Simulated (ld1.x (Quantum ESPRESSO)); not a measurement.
**An RRKJ potential for oxygen, from input to tests**

Do these settings give a usable potential? It is generated, then checked for transferability, scattering, ghosts and hardness.

Program: ld1.x (Quantum ESPRESSO) 7.5. Reference atom: LDA (PW92), scalar-relativistic, spherical and spin-unpolarised. All values are calculated.

### Step 1. Settings

Typed settings, in words:

```json
{
  "element": "oxygen (O, Z = 8)",
  "type": "norm-conserving RRKJ (Kleinman–Bylander form)",
  "frozen core": "[He]",
  "valence charge": "6",
  "reference configuration": "2s2 2p4",
  "partial waves": "2s (bound): rc 0.70 bohr; 2p (bound): rc 1.70 bohr; 3d channel at 0.4 Ry: rc 1.90 bohr",
  "local potential": "the d channel",
  "core correction": "not asked for"
}
```

The outer shells as boxes (Hund's rule for the drawing; the calculation is spin-unpolarised):

```
[He] core
2s [↑↓]
2p [↑↓][↑ ][↑ ]
```

The nodes and maxima of the atom's own shells, from an earlier all-electron run, set the scale for the radii.

All-electron outer shells of the reference configuration (LDA (PW92), scalar-relativistic, ld1.x):

| shell | level (eV) | outermost node (bohr) | outermost maximum (bohr) |
| --- | --- | --- | --- |
| 1s | -510.87 | – | 0.13 |
| 2s | -23.75 | 0.28 | 0.88 |
| 2p | -9.20 | – | 0.82 |

### Step 2. Generating the potential

Contents of O.in:

```
 &input
   title='O', zed=8., rel=1, dft='PW', iswitch=3,
   config='[He] 2s2 2p4 3d-2',
   nld=3, rlderiv=2.05, eminld=-4.0, emaxld=5.0, deld=0.02
 /
 &inputp
   pseudotype=2, tm=.false., rho0=0.01, lloc=2,
   nlcc=.false.,
   file_pseudopw='O.UPF', file_wfcaegen='ae.wfc', file_wfcncgen='nc.wfc', file_beta='beta', file_chi='chi'
 /
3
2S  1  0   2.00   0.00  0.70  0.70  0.0
2P  2  1   4.00   0.00  1.70  1.70  0.0
3D  3  2  -2.00   0.40  1.90  1.90  0.0
 &test
   configts(1)='2s2 2p4'
 /
```

Launch:

```bash
ld1.x < O.in > O.out
```

What the program wrote to O.out (without the banner and most projector matrices):

```text
     Program LD1 v.7.5
     --------------------------- All-electron run ----------------------------

     O
     scalar relativistic calculation

     atomic number is  8.00
     dft =PW   lsd =0 sic =0 latt =0  beta=0.20 tr2=1.0E-14
     Exchange-correlation= PW
                           (   1   4   0   0   0   0   0)
     mesh =1095 r(mesh) =  99.04343 a.u. xmin = -7.00 dx = 0.01250
     1 Ry =  13.60569312 eV, c = 137.03599908

     n l     nl                  e(Ry)          e(Ha)          e(eV)
     1 0     1S 1( 2.00)       -37.5480       -18.7740      -510.8670
     2 0     2S 1( 2.00)        -1.7458        -0.8729       -23.7535
     2 1     2P 1( 4.00)        -0.6760        -0.3380        -9.1976

     final scf error:  1.3E-15 reached in  28 iterations

     Etot =    -149.052510 Ry,     -74.526255 Ha,   -2027.962713 eV

     Ekin =     148.546932 Ry,      74.273466 Ha,    2021.083973 eV
     Encl =    -354.760019 Ry,    -177.380009 Ha,   -4826.755947 eV
     Eh   =      72.705171 Ry,      36.352585 Ha,     989.204239 eV
     Exc  =     -15.544594 Ry,      -7.772297 Ha,    -211.494978 eV

     normalization and overlap integrals

     s(1S/1S) =  1.000000  <r> =   0.2007  <r2> =    0.0544  r(max) =   0.1298
     s(2S/2S) =  1.000000  <r> =   1.1472  <r2> =    1.6041  r(max) =   0.8786
     s(2P/2P) =  1.000000  <r> =   1.2642  <r2> =    2.1308  r(max) =   0.8151

     ------------------------ End of All-electron run ------------------------

     --------------------- Generating NC pseudopotential ---------------------

      Generating local pot.: lloc=2, matching radius rcloc =   1.9000

      Wfc   2S  rcut= 0.702  Estimated cut-off energy=       85.68 Ry
      Using 4 Bessel functions for this wfc, rho(0) = 0.010
      This function has    0 nodes for 0 < r <    0.702

      Wfc   2P  rcut= 1.683  Estimated cut-off energy=       62.87 Ry
      This function has    0 nodes for 0 < r <    1.683

     ------------------- End of pseudopotential generation -------------------

     [... the all-electron block is printed once more ...]


     Computing logarithmic derivative in   2.04281
     Computing logarithmic derivative in   2.04281
     Computing the partial wave expansion
     R is outside the sphere for l=    0 j= 0.00
     R is outside the sphere for l=    1 j= 0.00
       no projector for channel:   2

     ---------------------- Testing the pseudopotential ----------------------

     O
     scalar relativistic calculation

     atomic number is  8.00   valence charge is  6.00
     dft =PW   lsd =0 sic =0 latt =0  beta=0.20 tr2=1.0E-14
     mesh =1095 r(mesh) =  99.04343 xmin = -7.00 dx = 0.01250

     n l     nl             e AE (Ry)        e PS (Ry)    De AE-PS (Ry)
     1 0     2S   1( 2.00)       -1.74585       -1.74585       -0.00000
     2 1     2P   1( 4.00)       -0.67601       -0.67601        0.00000

     eps = 1.7E-15  iter =  3

     Etot =    -149.052510 Ry,     -74.526255 Ha,   -2027.962713 eV
     Etotps =   -30.950685 Ry,     -15.475342 Ha,    -421.105517 eV

     Ekin =      19.850283 Ry,       9.925141 Ha,     270.076857 eV
     Encl =     -65.983608 Ry,     -32.991804 Ha,    -897.752721 eV
     Ehrt =      26.687754 Ry,      13.343877 Ha,     363.105397 eV
     Ecxc =      -6.223294 Ry,      -3.111647 Ha,     -84.672233 eV
     Epseu=      -5.281820 Ry,      -2.640910 Ha,     -71.862818 eV

     ---------------------- End of pseudopotential test ----------------------
```

Wall time 0.75 s (1 thread of Neoverse-V2, shared host). (Generation and the later configuration tests together.)

Partial waves on a coarse radial grid (AE all-electron, PS pseudo):

| r (bohr) | 2p AE | 2p PS | 2s AE | 2s PS |
| --- | --- | --- | --- | --- |
| 0.095 | 0.0954 | 0.0317 | -0.4210 | 0.0355 |
| 0.190 | 0.2728 | 0.1216 | -0.2769 | 0.1271 |
| 0.285 | 0.4493 | 0.2560 | 0.0261 | 0.2797 |
| 0.380 | 0.5955 | 0.4147 | 0.3294 | 0.4566 |
| 0.475 | 0.7046 | 0.5755 | 0.5770 | 0.6233 |
| 0.570 | 0.7785 | 0.7178 | 0.7563 | 0.7650 |
| 0.665 | 0.8222 | 0.8265 | 0.8720 | 0.8722 |
| 0.760 | 0.8417 | 0.8939 | 0.9350 | 0.9350 |
| 0.855 | 0.8428 | 0.9200 | 0.9573 | 0.9573 |
| 0.950 | 0.8303 | 0.9109 | 0.9496 | 0.9496 |
| 1.045 | 0.8082 | 0.8768 | 0.9211 | 0.9211 |
| 1.140 | 0.7795 | 0.8286 | 0.8786 | 0.8786 |
| 1.235 | 0.7465 | 0.7760 | 0.8275 | 0.8275 |
| 1.330 | 0.7110 | 0.7253 | 0.7718 | 0.7718 |
| 1.425 | 0.6742 | 0.6793 | 0.7143 | 0.7143 |
| 1.520 | 0.6371 | 0.6382 | 0.6569 | 0.6569 |
| 1.615 | 0.6003 | 0.6004 | 0.6011 | 0.6011 |
| 1.710 | 0.5644 | 0.5644 | 0.5477 | 0.5477 |
| 1.805 | 0.5296 | 0.5296 | 0.4974 | 0.4974 |
| 1.900 | 0.4961 | 0.4961 | 0.4503 | 0.4503 |
| 1.995 | 0.4641 | 0.4641 | 0.4066 | 0.4066 |
| 2.090 | 0.4336 | 0.4336 | 0.3663 | 0.3663 |
| 2.185 | 0.4047 | 0.4047 | 0.3294 | 0.3294 |
| 2.280 | 0.3775 | 0.3775 | 0.2958 | 0.2958 |
| 2.375 | 0.3517 | 0.3517 | 0.2652 | 0.2652 |
| 2.470 | 0.3275 | 0.3275 | 0.2374 | 0.2374 |

[end of part 1 of 2]
